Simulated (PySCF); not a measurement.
**One shape, several levels: CH3Cl2ISi (SMILES C[Si](Cl)(Cl)I)**

Wanted: a comparison of 6 runs (HF/def2-SVP, wB97X/3-21G, B3LYP/def2-SVP, TPSS/def2-SVP, TPSSh/def2-SVP, BLYP/def2-TZVP) of CH3Cl2ISi. 

The calculation is run with PySCF 2.14.0.

### 1 Starting point

CH3Cl2ISi has 8 atoms, charge 0, and is taken as a singlet. As SMILES, `C[Si](Cl)(Cl)I`. The shape is that of a PBE0-D4/def2-TZVP optimisation.

Bond lengths: C1–Si2 1.845 Å, Si2–Cl3 2.042 Å, Si2–Cl4 2.042 Å, Si2–I5 2.430 Å, C1–H6 1.092 Å, C1–H7 1.092 Å, C1–H8 1.091 Å. Some angles: C1–Si2–Cl3 110.2°, C1–Si2–Cl4 110.1°, C1–Si2–I5 110.9°, Cl3–Si2–Cl4 108.0°, Cl3–Si2–I5 108.8°, Cl4–Si2–I5 108.8°, Si2–C1–H6 109.6°, Si2–C1–H7 109.9°, Si2–C1–H8 110.0°, H6–C1–H7 109.1°.

### 2 Energy and forces at HF/def2-SVP (core potential) (run 1)

Input file calc.py:

```python
from pyscf import gto

molecule = gto.Mole()
molecule.atom = '''
C       -0.718100      -0.305200       0.714300
Si       0.547100       0.143300      -0.551500
Cl       2.286900      -0.865800      -0.195900
Cl      -0.110800      -0.369300      -2.415900
I        1.003700       2.529400      -0.510800
H       -0.908200      -1.380300       0.677700
H       -1.648800       0.229600       0.516100
H       -0.359700      -0.038800       1.710200
'''
molecule.ecp = {'I': 'def2-svp'}
molecule.verbose = 3
molecule.max_memory = 1860
molecule.basis = 'def2-svp'
molecule.spin = 0
molecule.build()

mf = molecule.RHF()
mf.conv_tol = 1e-10
mf.kernel()
if not mf.converged:
    mf = mf.newton().run(mf.mo_coeff, mf.mo_occ)

e_final = mf.e_tot
print('Final energy', e_final)
grad = mf.nuc_grad_method().kernel()
mf.analyze()
```

Command:

```sh
OMP_NUM_THREADS=1 python calc.py
```

The program printed:

```text
converged SCF energy = -1543.9499626661
[... 14 lines left out ...]
MO #5   energy= -10.5690042623131  occ= 2
[... 12 lines left out ...]
MO #18  energy= -4.34846122294726  occ= 2
[... 12 lines left out ...]
MO #31  energy= -0.604853630928056 occ= 2
[... 12 lines left out ...]
MO #44  energy= 0.168595620412098  occ= 0
[... 12 lines left out ...]
MO #57  energy= 0.56654638948006   occ= 0
[... 12 lines left out ...]
MO #70  energy= 0.890358313147264  occ= 0
[... 12 lines left out ...]
MO #83  energy= 1.18245514755393   occ= 0
[... 12 lines left out ...]
MO #96  energy= 2.01104568843268   occ= 0
[... 12 lines left out ...]
MO #109 energy= 56.5503219440845   occ= 0
[... 9 lines left out ...]
Dipole moment(X, Y, Z, Debye): -1.42717, -0.43466,  1.44373
```

Run time: 41 s. Hardware: 1 thread of Intel Xeon at 2.50GHz (Skylake/Cascade Lake), shared host; peak memory 0.25 GiB.

### 3 Energy and forces at wB97X/3-21G (run 2)

Input file calc.py:

```python
# C[Si](Cl)(Cl)I
import pyscf.grad
from pyscf import gto, dft

mol = gto.M(
    atom='''
C   -0.718100  -0.305200   0.714300
Si   0.547100   0.143300  -0.551500
Cl   2.286900  -0.865800  -0.195900
Cl  -0.110800  -0.369300  -2.415900
I    1.003700   2.529400  -0.510800
H   -0.908200  -1.380300   0.677700
H   -1.648800   0.229600   0.516100
H   -0.359700  -0.038800   1.710200
''',
    basis='3-21g',
    verbose=3,
    max_memory=1860,
)

mf = dft.RKS(mol, xc='wb97x')
mf.grids.level = 5
mf.conv_tol = 1e-10
mf.kernel()
if not mf.converged:
    mf = mf.newton().run(mf.mo_coeff, mf.mo_occ)

energy = mf.e_tot
print('E = %.10f Eh' % energy)
grad = mf.Gradients().kernel()
mf.analyze()
```

Command:

```sh
OMP_NUM_THREADS=1 python calc.py
```

The program printed:

```text
converged SCF energy = -8133.79955416336
[... 14 lines left out ...]
MO #5   energy= -164.245552710228  occ= 2
[... 9 lines left out ...]
MO #15  energy= -22.9081311625613  occ= 2
[... 9 lines left out ...]
MO #25  energy= -7.26000057967994  occ= 2
[... 9 lines left out ...]
MO #35  energy= -2.19229607640392  occ= 2
[... 9 lines left out ...]
MO #45  energy= -0.573972125999095 occ= 2
[... 9 lines left out ...]
MO #55  energy= -0.382364970560668 occ= 2
[... 9 lines left out ...]
MO #65  energy= 0.41204456348678   occ= 0
[... 9 lines left out ...]
MO #75  energy= 0.77671407864168   occ= 0
[... 9 lines left out ...]
MO #85  energy= 1.83271982645541   occ= 0
[... 9 lines left out ...]
Dipole moment(X, Y, Z, Debye): -1.95760,  0.34812,  2.19157
```

Run time: 100 s. Hardware: 1 thread of Intel Xeon at 2.50GHz (Skylake/Cascade Lake), shared host; peak memory 0.83 GiB.

Runs 3 to 5 aren't shown in full; the table further down has their settings and results.

### 4 Energy and forces at BLYP/def2-TZVP (core potential) (run 6)

Input file run.py:

```python
import pyscf.grad
from pyscf import gto, dft

system = gto.M(
    atom=[
    ('C', (-0.718100, -0.305200, 0.714300)),
    ('Si', (0.547100, 0.143300, -0.551500)),
    ('Cl', (2.286900, -0.865800, -0.195900)),
    ('Cl', (-0.110800, -0.369300, -2.415900)),
    ('I', (1.003700, 2.529400, -0.510800)),
    ('H', (-0.908200, -1.380300, 0.677700)),
    ('H', (-1.648800, 0.229600, 0.516100)),
    ('H', (-0.359700, -0.038800, 1.710200)),
],
    basis='def2-tzvp',
    spin=0,
    verbose=3,
    max_memory=1860,
    ecp={'I': 'def2-svp'},
)

mf = dft.RKS(system)
mf.xc = 'blyp'
mf.conv_tol = 1e-10
mf.grids.level = 5
mf.kernel()
if not mf.converged:
    mf = mf.newton().run(mf.mo_coeff, mf.mo_occ)

etot = mf.e_tot
print('Final energy', etot)
grad = mf.Gradients().kernel()
mf.analyze()
```

Command:

```sh
OMP_NUM_THREADS=1 python run.py
```

The program printed:

```text
converged SCF energy = -1547.63520808221
[... 19 lines left out ...]
MO #10  energy= -6.99776243970345  occ= 2
[... 24 lines left out ...]
MO #35  energy= -0.339239540919543 occ= 2
[... 24 lines left out ...]
MO #60  energy= 0.213678534740843  occ= 0
[... 24 lines left out ...]
MO #85  energy= 0.590229176538495  occ= 0
[... 24 lines left out ...]
MO #110 energy= 1.16063638901671   occ= 0
[... 24 lines left out ...]
MO #135 energy= 1.78167641428982   occ= 0
[... 24 lines left out ...]
MO #160 energy= 2.28997744316949   occ= 0
[... 24 lines left out ...]
MO #185 energy= 3.25823912669685   occ= 0
[... 24 lines left out ...]
MO #210 energy= 117.662273115208   occ= 0
[... 1 line left out ...]
WARN: Weak orthogonality for localized orbitals 2.0897466402338415e-09

 ** Mulliken atomic charges  **
charge of    0C =     -0.64397
charge of    1Si =     -0.29329
charge of    2Cl =     -0.29486
charge of    3Cl =     -0.29518
charge of    4I =      1.10380
charge of    5H =      0.13694
charge of    6H =      0.14333
charge of    7H =      0.14323
Dipole moment(X, Y, Z, Debye): -1.20332, -0.31483,  1.22880
```

Run time: 13 min. Hardware: 1 thread of Intel Xeon at 2.50GHz (Skylake/Cascade Lake), shared host; peak memory 1.7 GiB.

### 5 Overview of the runs

| run | level | core potential | integration grid | energy (Eh) | dipole moment (D) | HOMO energy (eV) | LUMO energy (eV) | wall time |
| --- | --- | --- | --- | --- | --- | --- | --- | --- |
| 1 | HF/def2-SVP (core potential) | def2-svp | – | -1543.949963 | 2.08 | -10.47 | 3.04 | 41 s |
| 2 | wB97X/3-21G | – | 5 | -8133.799554 | 2.96 | -10.40 | 0.84 | 100 s |
| 3 | B3LYP/def2-SVP (core potential) | def2-svp | 5 | -1547.387431 | 1.89 | -7.53 | -0.78 | 1.8 min |
| 4 | TPSS/def2-SVP (core potential) | def2-svp | 5 | -1547.210249 | 1.92 | -6.80 | -1.36 | 2.5 min |
| 5 | TPSSh/def2-SVP (core potential) | def2-svp | 5 | -1547.213505 | 1.95 | -7.27 | -1.04 | 2.5 min |
| 6 | BLYP/def2-TZVP (core potential) | def2-svp | 5 | -1547.635208 | 1.75 | -6.57 | -1.59 | 13 min |

### 6 Summary of results

```
                       quantity           value
            run 6: total energy  -1547.63521 Eh
           run 6: dipole moment          1.75 D
             run 6: HOMO energy        -6.57 eV
             run 6: LUMO energy        -1.59 eV
           run 6: HOMO–LUMO gap         4.98 eV
run 6: largest force on an atom      0.670 eV/Å
```

In words: The dipole moment (its size) runs from 1.75 D (BLYP/def2-TZVP) to 2.96 D (wB97X/3-21G). The two ends differ in method and basis and core potential. The HOMO–LUMO gap runs from 4.98 eV (BLYP/def2-TZVP) to 13.51 eV (HF/def2-SVP). The two ends differ in method and basis. Totals of different functionals can't be ranked against each other. Some runs of one species differ in core potentials or relativity; totals across that change don't compare. In run 2 relativity is left out where basis or elements ask for it. All runs together took 22 min, the longest 13 min.
